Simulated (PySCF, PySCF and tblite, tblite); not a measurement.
# C₆H₁₁FO: a path driven as rotation about a bond, and NMR exchange, part 2 of 2

PySCF and tblite. Atoms count from 0. Earlier steps stand in the parts before.

### Step 9. Kinetics and line shapes

Job settings and geometry (Å):

```
{"job": {"smiles": "COC1CCC(F)C1", "charge": 0, "mult": 1, "motion": "rotation", "what": "single bond", "atoms": [2, 1], "drives": [{"terms": [["t", [3, 2, 1, 0], 0.3333333333333333], ["t", [7, 2, 1, 0], 0.3333333333333333], ["t", [11, 2, 1, 0], 0.3333333333333333]], "by": 120, "n": 8}], "study": "path", "level": {"kind": "nmr", "xc": "PBE0", "basis": "pcSseg-1"}, "fields": [360, 600, 700], "first": 4, "seed": 184, "kind": "path"}, "charge": 0, "multiplicity": 1}
C      2.547360     0.094903    -0.757821
O      1.311248    -0.566265    -0.702801
C      0.518372    -0.228882     0.419489
C     -0.592461    -1.278660     0.549684
C     -1.749537    -0.703772    -0.262051
C     -1.704097     0.782278     0.072532
F     -2.360157     1.005395     1.272924
C     -0.219377     1.118303     0.232863
H      3.060116    -0.284329    -1.639603
H      3.150331    -0.118869     0.134182
H      2.432228     1.181580    -0.847681
H      1.158998    -0.210435     1.313484
H     -0.253076    -2.241189     0.175192
H     -0.882735    -1.376866     1.595335
H     -2.710958    -1.142021    -0.001229
H     -1.565216    -0.835913    -1.327170
H     -2.217841     1.416013    -0.657573
H      0.147375     1.617234    -0.663172
H     -0.080378     1.780747     1.085952
```

Output:

```text
stationary points (kcal/mol above the start)
  n  kind          group   xTB      DFT    lowest mode
  0  minimum      C1       0.00     0.00      29.1
  1  saddle       C1       1.20     1.67     -87.8
  2  minimum      C1      -0.04    -0.39      33.9

GFN2-xTB energies: T/K, barrier G, reaction G (kcal/mol), k forward, k back (1/s)
 150.00     1.21    -0.05   5.34e+10   4.47e+10
 200.00     1.32    -0.04    1.5e+11   1.35e+11
 250.00     1.45    -0.03   2.83e+11   2.67e+11
 298.15     1.58    -0.02    4.3e+11   4.18e+11
 350.00     1.74    -0.00   5.97e+11   5.94e+11
 400.00     1.90     0.01    7.6e+11   7.69e+11
 500.00     2.26     0.04   1.07e+12   1.12e+12

PBE0/pcSseg-1 + D3(BJ) energies: T/K, barrier G, reaction G (kcal/mol), k forward, k back (1/s)
 150.00     1.68    -0.41   1.11e+10   2.82e+09
 200.00     1.79    -0.40   4.64e+10    1.7e+10
 250.00     1.91    -0.39   1.11e+11   5.08e+10
 298.15     2.05    -0.37   1.96e+11   1.04e+11
 350.00     2.21    -0.36   3.05e+11   1.82e+11
 400.00     2.37    -0.35   4.22e+11   2.73e+11
 500.00     2.72    -0.32   6.71e+11   4.88e+11
```

Barriers by level (kcal/mol; entropies in cal/(mol K)). Zero-point and thermal terms come from xTB in every row. ΔG‡ leaves symmetry out; the rate counts one path; effective ΔG‡, where given, is the barrier that would give that rate by Eyring's equation alone:

| level | ΔE‡ | with zero-point | ΔH‡ | ΔS‡ | ΔG‡ (298 K) | ΔE of reaction | k at 298 K (1/s) | effective ΔG‡ |
| --- | --- | --- | --- | --- | --- | --- | --- | --- |
| GFN2-xTB | 1.20 | 1.05 | 0.59 | -3.3 | 1.58 | -0.04 | 4.3e+11 | 1.58 |
| PBE0/pcSseg-1 + D3(BJ) | 1.67 | 1.52 | 1.06 | -3.3 | 2.05 | -0.39 | 2e+11 | 2.05 |

Sites that the driver pairs across this motion, and where their lines would merge (no couplings; faster rotations or exchange between molecules can average them sooner):

| nucleus | sites: shielding (ppm) | proton frequency (MHz) | spread (Hz) | coalescence (K) | lines at 298 K |
| --- | --- | --- | --- | --- | --- |
| 13C | C3: 150.0; C3 (end): 157.0 | 700 | 1220 | below 40 | – |
| 19F | F6: 368.7; F6 (end): 370.1 | 700 | 922 | below 40 | – |
| 17O | O1: 282.7; O1 (end): 292.2 | 700 | 901 | below 40 | – |
| 13C | C7: 143.4; C7 (end): 139.4 | 700 | 690 | below 40 | – |
| 1H | H13: 29.64; H13 (end): 30.15 | 700 | 360 | below 40 | – |
| 13C | C5: 87.3; C5 (end): 88.5 | 700 | 211 | below 40 | – |
| 1H | H18: 29.54; H18 (end): 29.24 | 700 | 209 | below 40 | – |
| 13C | C2: 101.2; C2 (end): 100.5 | 700 | 131 | below 40 | – |

Rows that set an atom against itself at the end compare its shielding in the two forms.

Lines of quadrupolar nuclei are broad, so their coalescence could hardly be seen.

### Step 10. Shieldings, start: PBE0/pcSseg-1 in chloroform

Job settings and geometry (Å):

```
{"job": {"kind": "nmr", "xc": "PBE0", "basis": "pcSseg-1", "solvent": "chloroform", "pop": false}, "charge": 0, "multiplicity": 1}
C      2.547360     0.094903    -0.757821
O      1.311248    -0.566265    -0.702801
C      0.518372    -0.228882     0.419489
C     -0.592461    -1.278660     0.549684
C     -1.749537    -0.703772    -0.262051
C     -1.704097     0.782278     0.072532
F     -2.360157     1.005395     1.272924
C     -0.219377     1.118303     0.232863
H      3.060116    -0.284329    -1.639603
H      3.150331    -0.118869     0.134182
H      2.432228     1.181580    -0.847681
H      1.158998    -0.210435     1.313484
H     -0.253076    -2.241189     0.175192
H     -0.882735    -1.376866     1.595335
H     -2.710958    -1.142021    -0.001229
H     -1.565216    -0.835913    -1.327170
H     -2.217841     1.416013    -0.657573
H      0.147375     1.617234    -0.663172
H     -0.080378     1.780747     1.085952
```

Output:

```text
coarse grid: 15512 points
cycle   1  E = -409.6604501218  dE =  9.806e-01  |g| = 6.954e-01  |ddm| = 3.699e+00
cycle   2  E = -409.5972929565  dE =  6.316e-02  |g| = 9.466e-01  |ddm| = 1.205e+00
cycle   3  E = -409.7475916500  dE = -1.503e-01  |g| = 8.347e-02  |ddm| = 7.496e-01
cycle   4  E = -409.7486867712  dE = -1.095e-03  |g| = 3.762e-02  |ddm| = 7.715e-02
cycle   5  E = -409.7489862740  dE = -2.995e-04  |g| = 5.288e-03  |ddm| = 3.010e-02
cycle   6  E = -409.7489905948  dE = -4.321e-06  |g| = 2.206e-03  |ddm| = 4.832e-03
final grid: 149152 points
cycle   7  E = -409.8160108517  dE = -4.733e-05  |g| = 1.288e-02  |ddm| = 3.420e-02
cycle   8  E = -409.8159795224  dE =  3.133e-05  |g| = 1.857e-02  |ddm| = 2.042e-02
cycle   9  E = -409.8160432213  dE = -6.370e-05  |g| = 1.249e-03  |ddm| = 1.213e-02
cycle  10  E = -409.8160435398  dE = -3.185e-07  |g| = 2.443e-04  |ddm| = 1.241e-03
cycle  11  E = -409.8160435518  dE = -1.204e-08  |g| = 6.077e-05  |ddm| = 2.669e-04
cycle  12  E = -409.8160435525  dE = -6.405e-10  |g| = 2.568e-05  |ddm| = 6.236e-05
converged SCF energy = -409.8160435525

GIAO shielding tensors (ppm)
atom      isotropic    diamagn.    paramagn.     s11        s22        s33       span
  0 C      128.454     243.750    -115.296     93.674    107.635    184.054     90.380
  1 O      286.547     399.160    -112.614    236.033    277.139    346.468    110.435
  2 C      101.412     246.630    -145.218     76.672     89.939    137.623     60.951
  3 C      150.137     246.785     -96.648    123.289    151.538    175.585     52.296
  4 C      150.634     248.832     -98.198    130.619    149.897    171.388     40.769
  5 C       86.402     246.106    -159.704     54.444     78.330    126.432     71.988
  6 F      374.850     474.555     -99.705    301.681    384.188    438.681    137.001
  7 C      143.355     249.128    -105.773    130.730    136.676    162.659     31.929
  8 H       27.992      28.140      -0.148     23.666     25.388     34.921     11.255
  9 H       28.508      28.567      -0.059     24.584     26.000     34.939     10.355
 10 H       28.287      29.506      -1.220     23.881     26.613     34.365     10.484
 11 H       27.706      32.511      -4.805     24.973     27.173     30.972      5.999
 12 H       29.863      30.435      -0.572     25.504     28.132     35.954     10.450
 13 H       29.597      30.430      -0.832     25.154     27.816     35.822     10.668
 14 H       29.698      29.202       0.496     25.560     27.089     36.444     10.884
 15 H       29.896      30.656      -0.760     25.560     28.183     35.944     10.384
 16 H       26.205      29.526      -3.321     22.631     26.100     29.885      7.253
 17 H       29.575      31.494      -1.919     24.501     29.716     34.508     10.008
 18 H       29.479      30.637      -1.158     25.116     28.239     35.081      9.965
```

Wall time 21 s (1 thread of Intel Xeon 6975P-C, shared host); peak memory 1 GiB.

This run: HOMO -7.30 eV, LUMO 1.62 eV; dipole 1.85 D.

### Step 11. Single-point energy, saddle of leg 1: PBE0/pcSseg-1 in chloroform

Job settings and geometry (Å):

```
{"job": {"kind": "sp", "xc": "PBE0", "basis": "pcSseg-1", "solvent": "chloroform", "pop": false}, "charge": 0, "multiplicity": 1}
C      2.618575    -0.132689    -0.762826
O      1.220548    -0.145286    -0.873249
C      0.513284     0.025154     0.348263
C     -0.449274    -1.151372     0.565503
C     -1.686045    -0.750050    -0.232394
C     -1.829415     0.739444     0.063575
F     -2.544781     0.909259     1.239581
C     -0.403015     1.264480     0.255269
H      3.005077    -0.274659    -1.770653
H      2.981936    -0.944473    -0.120737
H      2.985657     0.822652    -0.367799
H      1.227247     0.116572     1.173562
H     -0.013156    -2.087013     0.222249
H     -0.695674    -1.233071     1.624323
H     -2.579452    -1.299999     0.057350
H     -1.502037    -0.884986    -1.297160
H     -2.396435     1.284028    -0.697498
H     -0.096432     1.877511    -0.590350
H     -0.356608     1.864495     1.162991
```

Output:

```text
coarse grid: 15512 points
cycle   1  E = -409.6570292795  dE =  9.717e-01  |g| = 6.998e-01  |ddm| = 3.692e+00
cycle   2  E = -409.5941027330  dE =  6.293e-02  |g| = 9.492e-01  |ddm| = 1.193e+00
cycle   3  E = -409.7452405226  dE = -1.511e-01  |g| = 8.128e-02  |ddm| = 7.413e-01
cycle   4  E = -409.7462648561  dE = -1.024e-03  |g| = 3.756e-02  |ddm| = 7.477e-02
cycle   5  E = -409.7465652141  dE = -3.004e-04  |g| = 5.110e-03  |ddm| = 2.997e-02
cycle   6  E = -409.7465692836  dE = -4.069e-06  |g| = 2.173e-03  |ddm| = 4.776e-03
final grid: 149152 points
cycle   7  E = -409.8133686508  dE = -4.975e-05  |g| = 1.243e-02  |ddm| = 3.505e-02
cycle   8  E = -409.8133403156  dE =  2.834e-05  |g| = 1.776e-02  |ddm| = 1.959e-02
cycle   9  E = -409.8133991360  dE = -5.882e-05  |g| = 1.212e-03  |ddm| = 1.147e-02
cycle  10  E = -409.8133994348  dE = -2.988e-07  |g| = 2.373e-04  |ddm| = 1.197e-03
cycle  11  E = -409.8133994460  dE = -1.120e-08  |g| = 6.215e-05  |ddm| = 2.636e-04
cycle  12  E = -409.8133994467  dE = -6.951e-10  |g| = 2.465e-05  |ddm| = 6.300e-05
converged SCF energy = -409.8133994467
```

It took 11 s on 1 thread of Intel Xeon 6975P-C, shared host; peak memory 0.71 GiB.

This run: HOMO -7.17 eV, LUMO 1.63 eV; dipole 2.11 D.

### Step 12. Shieldings, end: PBE0/pcSseg-1 in chloroform

Job settings and geometry (Å):

```
{"job": {"kind": "nmr", "xc": "PBE0", "basis": "pcSseg-1", "solvent": "chloroform", "pop": false}, "charge": 0, "multiplicity": 1}
C      2.514052    -0.368376    -0.767281
O      1.289336     0.311892    -0.841322
C      0.533956     0.304105     0.356792
C     -0.254104    -1.001263     0.558300
C     -1.542561    -0.772187    -0.226831
C     -1.886730     0.680712     0.080559
F     -2.576968     0.745762     1.281381
C     -0.542342     1.397921     0.224591
H      3.008400    -0.213267    -1.724363
H      2.382948    -1.443993    -0.601734
H      3.142897     0.034608     0.037037
H      1.209345     0.495700     1.203782
H      0.297873    -1.871004     0.207647
H     -0.478669    -1.128492     1.617438
H     -2.346632    -1.443778     0.068579
H     -1.356561    -0.874262    -1.295319
H     -2.550589     1.141232    -0.657303
H     -0.322785     1.993892    -0.659090
H     -0.564197     2.049504     1.096031
```

Output:

```text
coarse grid: 15512 points
cycle   1  E = -409.6611954775  dE =  9.807e-01  |g| = 6.939e-01  |ddm| = 3.700e+00
cycle   2  E = -409.5985181759  dE =  6.268e-02  |g| = 9.441e-01  |ddm| = 1.212e+00
cycle   3  E = -409.7479731940  dE = -1.495e-01  |g| = 8.391e-02  |ddm| = 7.571e-01
cycle   4  E = -409.7490707632  dE = -1.098e-03  |g| = 3.815e-02  |ddm| = 7.914e-02
cycle   5  E = -409.7493758745  dE = -3.051e-04  |g| = 5.457e-03  |ddm| = 3.085e-02
cycle   6  E = -409.7493802686  dE = -4.394e-06  |g| = 2.455e-03  |ddm| = 5.124e-03
final grid: 149152 points
cycle   7  E = -409.8165381408  dE = -4.824e-05  |g| = 1.283e-02  |ddm| = 3.234e-02
cycle   8  E = -409.8165066245  dE =  3.152e-05  |g| = 1.853e-02  |ddm| = 2.063e-02
cycle   9  E = -409.8165702047  dE = -6.358e-05  |g| = 1.253e-03  |ddm| = 1.233e-02
cycle  10  E = -409.8165705252  dE = -3.205e-07  |g| = 2.431e-04  |ddm| = 1.278e-03
cycle  11  E = -409.8165705372  dE = -1.197e-08  |g| = 6.321e-05  |ddm| = 2.660e-04
cycle  12  E = -409.8165705379  dE = -7.036e-10  |g| = 2.528e-05  |ddm| = 6.359e-05
converged SCF energy = -409.8165705379

GIAO shielding tensors (ppm)
atom      isotropic    diamagn.    paramagn.     s11        s22        s33       span
  0 C      127.900     243.635    -115.736     93.151    105.907    184.642     91.490
  1 O      295.671     398.823    -103.152    248.317    305.759    332.937     84.620
  2 C      100.669     246.489    -145.820     77.214     88.347    136.447     59.233
  3 C      157.068     248.097     -91.029    139.300    155.205    176.700     37.400
  4 C      150.936     248.500     -97.564    129.732    150.487    172.589     42.856
  5 C       87.537     246.517    -158.980     54.647     78.004    129.962     75.315
  6 F      376.037     474.304     -98.268    303.394    385.386    439.329    135.935
  7 C      139.452     247.928    -108.475    118.131    136.378    163.848     45.717
  8 H       27.952      28.139      -0.186     23.775     25.212     34.870     11.095
  9 H       28.170      29.565      -1.395     23.590     26.562     34.359     10.769
 10 H       28.524      28.595      -0.070     24.465     26.025     35.084     10.619
 11 H       27.696      32.484      -4.788     24.674     27.141     31.275      6.601
 12 H       29.592      31.530      -1.938     24.550     28.809     35.418     10.868
 13 H       30.123      31.356      -1.233     25.499     28.056     36.815     11.317
 14 H       29.693      29.476       0.217     25.387     27.222     36.471     11.084
 15 H       29.943      30.848      -0.904     25.382     28.392     36.056     10.674
 16 H       26.253      29.333      -3.080     22.586     26.216     29.956      7.369
 17 H       29.650      30.528      -0.878     25.026     29.262     34.662      9.636
 18 H       29.184      29.610      -0.427     24.919     27.935     34.696      9.777
```

Wall time 20 s (1 thread of Intel Xeon 6975P-C, shared host); peak memory 1 GiB.

In short: HOMO -7.32 eV, LUMO 1.59 eV; dipole 2.08 D.

### Step 13. Second level: PBE0/pcSseg-1 + D3(BJ), IEF-PCM chloroform

The job, as its differences from that of step 9:

```diff
@@ -1,2 +1,2 @@
-{"job": {"smiles": "COC1CCC(F)C1", "charge": 0, "mult": 1, "motion": "rotation", "what": "single bond", "atoms": [2, 1], "drives": [{"terms": [["t", [3, 2, 1, 0], 0.3333333333333333], ["t", [7, 2, 1, 0], 0.3333333333333333], ["t", [11, 2, 1, 0], 0.3333333333333333]], "by": 120, "n": 8}], "study": "path", "level": {"kind": "nmr", "xc": "PBE0", "basis": "pcSseg-1"}, "fields": [360, 600, 700], "first": 4, "seed": 184, "kind": "path"}, "charge": 0, "multiplicity": 1}
+{"job": {"smiles": "COC1CCC(F)C1", "charge": 0, "mult": 1, "motion": "rotation", "what": "single bond", "atoms": [2, 1], "drives": [{"terms": [["t", [3, 2, 1, 0], 0.3333333333333333], ["t", [7, 2, 1, 0], 0.3333333333333333], ["t", [11, 2, 1, 0], 0.3333333333333333]], "by": 120, "n": 8}], "study": "path", "level": {"kind": "nmr", "xc": "PBE0", "basis": "pcSseg-1", "wide": true, "solvent": "chloroform"}, "fields": [360, 600, 700], "first": 4, "seed": 184, "kind": "pathvar"}, "charge": 0, "multiplicity": 1}
 C      2.547360     0.094903    -0.757821
```

Output:

```text
stationary points (kcal/mol above the start)
  n  kind          group   xTB      DFT    lowest mode
  0  minimum      C1       0.00     0.00      29.1
  1  saddle       C1       1.20     1.75     -87.8
  2  minimum      C1      -0.04    -0.34      33.9

GFN2-xTB energies: T/K, barrier G, reaction G (kcal/mol), k forward, k back (1/s)
 150.00     1.21    -0.05   5.34e+10   4.47e+10
 200.00     1.32    -0.04    1.5e+11   1.35e+11
 250.00     1.45    -0.03   2.83e+11   2.67e+11
 298.15     1.58    -0.02    4.3e+11   4.18e+11
 350.00     1.74    -0.00   5.97e+11   5.94e+11
 400.00     1.90     0.01    7.6e+11   7.69e+11
 500.00     2.26     0.04   1.07e+12   1.12e+12

PBE0/pcSseg-1 + D3(BJ) energies: T/K, barrier G, reaction G (kcal/mol), k forward, k back (1/s)
 150.00     1.68    -0.41   1.11e+10   2.82e+09
 200.00     1.79    -0.40   4.64e+10    1.7e+10
 250.00     1.91    -0.39   1.11e+11   5.08e+10
 298.15     2.05    -0.37   1.96e+11   1.04e+11
 350.00     2.21    -0.36   3.05e+11   1.82e+11
 400.00     2.37    -0.35   4.22e+11   2.73e+11
 500.00     2.72    -0.32   6.71e+11   4.88e+11

PBE0/pcSseg-1 + D3(BJ), IEF-PCM chloroform energies: T/K, barrier G, reaction G (kcal/mol), k forward, k back (1/s)
 150.00     1.76    -0.36   8.44e+09   2.55e+09
 200.00     1.87    -0.35   3.77e+10   1.58e+10
 250.00     2.00    -0.33   9.37e+10   4.78e+10
 298.15     2.13    -0.32    1.7e+11   9.88e+10
 350.00     2.29    -0.31   2.71e+11   1.74e+11
 400.00     2.45    -0.29   3.81e+11   2.63e+11
 500.00     2.81    -0.27   6.18e+11   4.73e+11
```

Barriers by level (kcal/mol; entropies in cal/(mol K)). Zero-point and thermal terms come from xTB in every row. ΔG‡ leaves symmetry out; the rate counts one path; effective ΔG‡, where given, is the barrier that would give that rate by Eyring's equation alone:

| level | ΔE‡ | with zero-point | ΔH‡ | ΔS‡ | ΔG‡ (298 K) | ΔE of reaction | k at 298 K (1/s) | effective ΔG‡ |
| --- | --- | --- | --- | --- | --- | --- | --- | --- |
| GFN2-xTB | 1.20 | 1.05 | 0.59 | -3.3 | 1.58 | -0.04 | 4.3e+11 | 1.58 |
| PBE0/pcSseg-1 + D3(BJ) | 1.67 | 1.52 | 1.06 | -3.3 | 2.05 | -0.39 | 2e+11 | 2.05 |
| PBE0/pcSseg-1 + D3(BJ), IEF-PCM chloroform | 1.75 | 1.60 | 1.14 | -3.3 | 2.13 | -0.34 | 1.7e+11 | 2.13 |

### Step 14. Summary of results

What follows sums up all 2 parts.

```
                        quantity                             value
barrier (PBE0/pcSseg-1 + D3(BJ))  ΔE‡ 1.7, ΔG‡(298 K) 2.0 kcal/mol
              barrier (GFN2-xTB)                  ΔE‡ 1.2 kcal/mol
                   rate at 298 K                         2e+11 s⁻¹
                 end of the path      -0.4 kcal/mol from the start
```

**Reading.** The barrier is 1.7 kcal/mol at the DFT level (xTB: 1.2); with thermal terms and the count of paths the DFT value gives a rate of 2e+11 s⁻¹ at 298 K. An error of 1.4 kcal/mol changes that rate tenfold.
